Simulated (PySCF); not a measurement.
# 1-phenyl-1-propyne: runs on many settings, part 2 of 2

PySCF 2.14.0. Atoms count from 0. Earlier steps stand in the parts before.

### Step 5. Indirect couplings: B97-D/3-21G

What the job is given:

```
{"job": {"kind": "j", "xc": "B97-D", "basis": "3-21G", "grid": 3}, "charge": 0, "multiplicity": 1}
C      3.746660    -0.798606    -0.105248
C      2.340428    -0.497907     0.034939
C      1.169623    -0.248742     0.152141
C     -0.208454     0.045122     0.292363
C     -0.664921     1.356655     0.159357
C     -2.010393     1.638397     0.297714
C     -2.913065     0.622016     0.567509
C     -2.464442    -0.682394     0.700943
C     -1.120921    -0.974105     0.565364
H      4.202661    -0.911480     0.878575
H      4.251812     0.007363    -0.637273
H      3.877041    -1.727059    -0.661191
H      0.042912     2.145336    -0.052383
H     -2.358989     2.656135     0.193963
H     -3.964491     0.846649     0.673092
H     -3.166896    -1.476121     0.911046
H     -0.765563    -1.989229     0.668642
```

With the program's defaults for keys left out, this is: B97-D/3-21G indirect spin-spin coupling, non-relativistic, gas phase.

What it wrote:

```text
coarse grid: 14736 points
cycle   1  E = -345.4300897878  dE =  1.077e+00  |g| = 4.280e-01  |ddm| = 5.173e+00
cycle   2  E = -345.4224970927  dE =  7.593e-03  |g| = 4.597e-01  |ddm| = 1.164e+00
cycle   3  E = -345.4771877825  dE = -5.469e-02  |g| = 1.300e-01  |ddm| = 6.868e-01
cycle   4  E = -345.4813499379  dE = -4.162e-03  |g| = 5.009e-02  |ddm| = 1.800e-01
cycle   5  E = -345.4818948196  dE = -5.449e-04  |g| = 1.782e-02  |ddm| = 7.473e-02
cycle   6  E = -345.4819868395  dE = -9.202e-05  |g| = 5.071e-03  |ddm| = 3.084e-02
cycle   7  E = -345.4819943571  dE = -7.518e-06  |g| = 1.414e-03  |ddm| = 7.965e-03
final grid: 205528 points
cycle   8  E = -345.5259411481  dE = -1.998e-05  |g| = 2.754e-03  |ddm| = 5.114e-02
cycle   9  E = -345.5259363241  dE =  4.824e-06  |g| = 4.957e-03  |ddm| = 9.072e-03
cycle  10  E = -345.5259430255  dE = -6.701e-06  |g| = 7.406e-04  |ddm| = 6.523e-03
cycle  11  E = -345.5259431940  dE = -1.685e-07  |g| = 1.762e-04  |ddm| = 1.183e-03
cycle  12  E = -345.5259432003  dE = -6.363e-09  |g| = 1.069e-04  |ddm| = 3.759e-04
cycle  13  E = -345.5259432030  dE = -2.669e-09  |g| = 3.340e-05  |ddm| = 1.293e-04
cycle  14  E = -345.5259432033  dE = -3.100e-10  |g| = 4.957e-06  |ddm| = 4.028e-05
converged SCF energy = -345.5259432033

Indirect spin-spin couplings (Hz)
  i      j    bonds     total        FC       PSO       DSO        SD
  0 C    9 H    1    102.631   100.815     1.164     0.651         -
  0 C   10 H    1    102.901   101.092     1.160     0.650         -
  0 C   11 H    1    102.796   100.984     1.161     0.650         -
  0 C   13 H    6     -0.164    -0.071     0.049    -0.141         -
  0 C   15 H    6     -0.163    -0.071     0.049    -0.141         -
  1 C    9 H    2    -11.354   -11.213     0.014    -0.155         -
  1 C   10 H    2    -10.996   -10.832    -0.006    -0.159         -
  1 C   11 H    2    -11.126   -10.971     0.001    -0.157         -
  1 C   12 H    4     -0.775    -0.607    -0.126    -0.042         -
  1 C   13 H    5      0.306     0.427     0.096    -0.217         -
  1 C   14 H    6     -0.754    -0.604     0.084    -0.235         -
  1 C   15 H    5      0.306     0.427     0.096    -0.217         -
  1 C   16 H    4     -0.775    -0.607    -0.126    -0.042         -
  2 C    9 H    3      5.070     5.176     0.262    -0.368         -
  2 C   10 H    3      4.937     5.036     0.270    -0.370         -
  2 C   11 H    3      4.981     5.084     0.266    -0.369         -
  2 C   12 H    3      4.132     3.968    -0.019     0.183         -
  2 C   14 H    5      0.724     0.881     0.131    -0.288         -
  2 C   16 H    3      4.136     3.972    -0.019     0.183         -
  3 C    9 H    4     -2.480    -2.334     0.011    -0.158         -
  3 C   10 H    4     -1.910    -1.766     0.016    -0.160         -
  3 C   11 H    4     -2.119    -1.973     0.014    -0.159         -
  3 C   12 H    2     -3.629    -2.658    -0.791    -0.179         -
  3 C   13 H    3      5.462     5.836     0.063    -0.437         -
  3 C   14 H    4     -2.085    -1.861     0.162    -0.386         -
  3 C   15 H    3      5.464     5.838     0.063    -0.438         -
  3 C   16 H    2     -3.634    -2.663    -0.792    -0.179         -
  4 C    9 H    5      1.516     1.620     0.014    -0.119         -
  4 C   10 H    5      1.967     2.052    -0.032    -0.053         -
  4 C   11 H    5      1.758     1.872     0.038    -0.153         -
  4 C   12 H    1    111.968   110.564     0.354     1.051         -
  4 C   13 H    2     -3.039    -1.883    -0.856    -0.300         -
  4 C   14 H    3      4.928     5.342     0.077    -0.491         -
  4 C   15 H    4     -2.075    -1.808     0.160    -0.427         -
  4 C   16 H    3      3.926     4.302     0.103    -0.479         -
  5 C    9 H    6     -0.883    -0.791     0.041    -0.132         -
  5 C   11 H    6     -0.392    -0.291     0.045    -0.146         -
  5 C   12 H    2     -3.198    -2.067    -0.827    -0.304         -
  5 C   13 H    1    109.125   107.660     0.474     0.990         -
  5 C   14 H    2     -3.080    -1.947    -0.813    -0.320         -
  5 C   15 H    3      4.931     5.363     0.068    -0.500         -
  5 C   16 H    4     -1.840    -1.584     0.172    -0.428         -
  6 C    9 H    7      1.129     1.222     0.035    -0.128         -
  6 C   10 H    7      0.166     0.260     0.036    -0.130         -
  6 C   11 H    7      0.516     0.610     0.036    -0.129         -
  6 C   12 H    3      4.960     5.371     0.077    -0.489         -
  6 C   13 H    2     -3.185    -2.055    -0.810    -0.320         -
  6 C   14 H    1    109.601   108.147     0.475     0.979         -
  6 C   15 H    2     -3.188    -2.057    -0.810    -0.320         -
  6 C   16 H    3      4.962     5.374     0.077    -0.489         -
  7 C    9 H    6     -0.869    -0.782     0.038    -0.124         -
  7 C   11 H    6     -0.333    -0.255     0.034    -0.112         -
  7 C   12 H    4     -1.840    -1.584     0.172    -0.428         -
  7 C   13 H    3      4.931     5.362     0.068    -0.500         -
  7 C   14 H    2     -3.070    -1.937    -0.812    -0.321         -
  7 C   15 H    1    109.118   107.653     0.474     0.991         -
  7 C   16 H    2     -3.195    -2.063    -0.827    -0.305         -
  8 C    9 H    5      1.528     1.627    -0.001    -0.098         -
  8 C   10 H    5      1.900     2.017     0.045    -0.163         -
  8 C   11 H    5      1.810     1.899    -0.025    -0.064         -
  8 C   12 H    3      3.922     4.298     0.103    -0.479         -
  8 C   13 H    4     -2.074    -1.807     0.160    -0.427         -
  8 C   14 H    3      4.930     5.344     0.077    -0.491         -
  8 C   15 H    2     -3.042    -1.886    -0.857    -0.300         -
  8 C   16 H    1    111.940   110.535     0.353     1.051         -
  9 H   10 H    2    -15.215   -13.826     1.303    -2.693         -
  9 H   11 H    2    -15.429   -14.047     1.304    -2.686         -
  9 H   12 H    6     -0.808    -0.559     0.081    -0.330         -
  9 H   14 H    8     -0.902    -0.541     0.197    -0.559         -
  9 H   16 H    6     -0.716    -0.557     0.013    -0.172         -
 10 H   11 H    2    -14.935   -13.531     1.302    -2.706         -
 10 H   14 H    8     -0.481    -0.118     0.199    -0.562         -
 10 H   15 H    7     -0.271     0.122     0.224    -0.616         -
 10 H   16 H    6     -0.607    -0.188     0.210    -0.629         -
 11 H   12 H    6     -0.704    -0.324     0.180    -0.560         -
 11 H   13 H    7     -0.229     0.151     0.215    -0.595         -
 11 H   14 H    8     -0.634    -0.272     0.199    -0.560         -
 11 H   16 H    6     -0.325    -0.317    -0.098     0.090         -
 12 H   13 H    3      5.724     6.070    -0.054    -0.292         -
 12 H   14 H    4     -0.683     0.479     0.644    -1.806         -
 12 H   15 H    5     -0.471     0.675     0.670    -1.817         -
 12 H   16 H    4     -0.430     0.729     0.714    -1.873         -
 13 H   14 H    3      5.528     5.920    -0.027    -0.365         -
 13 H   15 H    4     -0.661     0.530     0.652    -1.843         -
 13 H   16 H    5     -0.472     0.674     0.670    -1.817         -
 14 H   15 H    3      5.520     5.914    -0.025    -0.370         -
 14 H   16 H    4     -0.682     0.482     0.644    -1.807         -
 15 H   16 H    3      5.727     6.073    -0.054    -0.293         -
```

Wall time 17 s (1 thread of Intel Xeon at 2.70GHz, shared host).

The basis is not made for couplings: without tight functions at the nuclei these values are rough.

In short: J(C4,H12) 112.0 Hz, J(C6,H14) 109.6 Hz, J(C5,H13) 109.1 Hz (means over like pairs).

### Step 6. Ultraviolet spectrum: PBE0/def2-SVPD

The job, as its differences from that of step 5:

```diff
@@ -1,2 +1,2 @@
-{"job": {"kind": "j", "xc": "B97-D", "basis": "3-21G", "grid": 3}, "charge": 0, "multiplicity": 1}
+{"job": {"kind": "uv", "xc": "PBE0", "basis": "def2-SVPD", "nstates": 25, "ntriplets": 5, "tda": true, "scf": {"aux": "def2-universal-jkfit"}}, "charge": 0, "multiplicity": 1}
 C      3.746660    -0.798606    -0.105248
```

Method: TDA PBE0/def2-SVPD, vertical, gas phase, core orbitals frozen in the response.

What it wrote:

```text
final grid: 143848 points
cycle   1  E = -347.0166023057  dE =  1.494e+00  |g| = 3.791e-01  |ddm| = 4.228e+01
cycle   2  E = -347.0264763069  dE = -9.874e-03  |g| = 3.387e-01  |ddm| = 6.576e+00
cycle   3  E = -347.0580685433  dE = -3.159e-02  |g| = 6.271e-02  |ddm| = 3.360e+00
cycle   4  E = -347.0584169679  dE = -3.484e-04  |g| = 5.188e-02  |ddm| = 3.382e-01
cycle   5  E = -347.0590810237  dE = -6.641e-04  |g| = 1.070e-02  |ddm| = 1.923e-01
cycle   6  E = -347.0591060373  dE = -2.501e-05  |g| = 4.204e-03  |ddm| = 5.078e-02
cycle   7  E = -347.0591113210  dE = -5.284e-06  |g| = 8.376e-04  |ddm| = 1.943e-02
cycle   8  E = -347.0591115049  dE = -1.839e-07  |g| = 1.236e-04  |ddm| = 4.906e-03
cycle   9  E = -347.0591115088  dE = -3.860e-09  |g| = 4.954e-05  |ddm| = 1.462e-03
cycle  10  E = -347.0591115094  dE = -5.948e-10  |g| = 1.015e-05  |ddm| = 3.755e-04
converged SCF energy = -347.0591115094

Static polarisability (au): isotropic 108.993, principal 61.065 96.624 169.291

Singlet excitations
state   eV       nm        f      main configurations
  1   5.0952    243.3   0.00097   H->L+1 0.63, H-1->L 0.36
  2   5.2725    235.2   0.00011   H-2->L 0.97
  3   5.3758    230.6   0.48750   H->L 0.85
  4   6.2154    199.5   0.00207   H->L+2 0.97
  5   6.2250    199.2   0.00078   H-2->L+1 0.99
  6   6.4131    193.3   0.00602   H->L+4 0.89
  7   6.4604    191.9   0.17700   H-1->L 0.44, H->L+1 0.29, H-3->L+1 0.21
  8   6.7210    184.5   0.00303   H->L+3 0.98
  9   6.7928    182.5   0.09083   H-1->L+1 0.47, H-3->L 0.44
 10   7.0556    175.7   0.01010   H-2->L+2 0.93
 11   7.1559    173.3   0.00000   H-1->L+2 0.67, H-1->L+3 0.24
 12   7.2705    170.5   0.00001   H->L+5 0.90
 13   7.4088    167.3   0.00408   H->L+6 0.94
 14   7.4482    166.5   0.16596   H->L+7 0.52, H-3->L 0.28, H-1->L+1 0.11
 15   7.5422    164.4   0.00005   H-4->L 0.97
 16   7.6833    161.4   0.00009   H-1->L+3 0.70, H-1->L+2 0.25
 17   7.7049    160.9   1.30063   H-2->L+4 0.30, H-1->L+1 0.29, H->L+7 0.11
 18   7.7789    159.4   0.14160   H-3->L+1 0.39, H-2->L+3 0.39
 19   7.8185    158.6   0.00432   H-5->L 0.97
 20   7.8551    157.8   0.19548   H-2->L+3 0.52, H-3->L+1 0.29
 21   7.8983    157.0   0.03258   H-1->L+5 0.31, H-1->L+4 0.28, H->L+8 0.25
 22   7.9587    155.8   0.00111   H->L+8 0.50, H-1->L+5 0.20, H->L+9 0.12
 23   8.0037    154.9   0.00499   H-4->L+1 0.64, H-1->L+4 0.31
 24   8.0243    154.5   0.00912   H-1->L+5 0.44, H-1->L+4 0.28, H-4->L+1 0.26
 25   8.1504    152.1   0.00050   H-5->L+1 0.93

Triplet excitations (Tamm-Dancoff, eV): 3.5383 4.4683 4.6102 4.8678 4.9914
```

Wall time 71 s (1 thread of Intel Xeon at 2.70GHz, shared host); peak memory 0.96 GiB.

Key values: HOMO -6.53 eV, LUMO -0.78 eV; lowest singlet 5.10 eV.

### Step 7. Comparing the runs: electronic excitations

Excitations and ground-state properties, with basis size and wall time:

```tsv
run	lowest singlet (eV)	brightest (eV)	f	gap (eV)	α (Å³)	μ (D)	functions	time
B97-2/def2-SVPD in chloroform	5.03	5.05	0.549	5.52	20.41	0.55	244	62 s
PBE0/def2-SVPD	5.10	7.70	1.301	5.76	16.15	0.53	244	71 s
```

### Step 8. Comparing the runs: spin-spin couplings

Couplings (Hz), each a mean over the pairs like the one named, with basis size and wall time:

```tsv
run	C4–H12	C6–H14	C5–H13	C0–H9	C1–H9	H9–H10	C3–H13	functions	time
PBE0/def2-SVPD	208.3	200.1	199.6	165.5	-20.2	-16.1	10.5	244	67 s
B97-D/3-21G	112.0	109.6	109.1	102.8	-11.2	-15.2	5.5	97	17 s
```

### Step 9. Results

What follows sums up all 2 parts.

```
                                      quantity                                            value
              lowest singlet (B97-2/def2-SVPD)                      5.03 eV (246 nm), f = 0.005
      brightest single state of those computed                      state 2, 5.05 eV, f = 0.549
largest coupling of the table (PBE0/def2-SVPD)                         1J(C,H) C4–H12, 208.3 Hz
                   range of the lowest singlet                                  5.03 to 5.10 eV
      range of J(C4,H12), mean over like pairs                                112.0 to 208.3 Hz
                 property runs in this session  5, of which 1 failed and 0 gave unsound results
```

**Reading.** Single values in the summary come from the first run of each kind that ended normally (B97-2/def2-SVPD; PBE0/def2-SVPD), which need not be the best level. The first singlet state (HOMO→LUMO+1 0.65, HOMO−1→LUMO 0.34) lies at 5.03 eV and is weak; of the 6 states computed, the strongest absorption comes from state 2 at 5.05 eV. In the run at PBE0/def2-SVPD, the largest coupling of the table is C4–H12 (mean over like pairs), 208.3 Hz, of which the Fermi-contact term gives 207.4 Hz. The lowest singlet runs from 5.03 eV (B97-2/def2-SVPD in chloroform) to 5.10 eV (PBE0/def2-SVPD), while the orbital gap spans 5.52 to 5.76 eV. The lowest state need not be the same one in every run. The runs solved for a few states only, so the brightest column depends on that window. The coupling C4–H12, as a mean over pairs of its kind, runs from 112.0 Hz (B97-D/3-21G) to 208.3 Hz (PBE0/def2-SVPD). Couplings from bases without tight functions are rough.
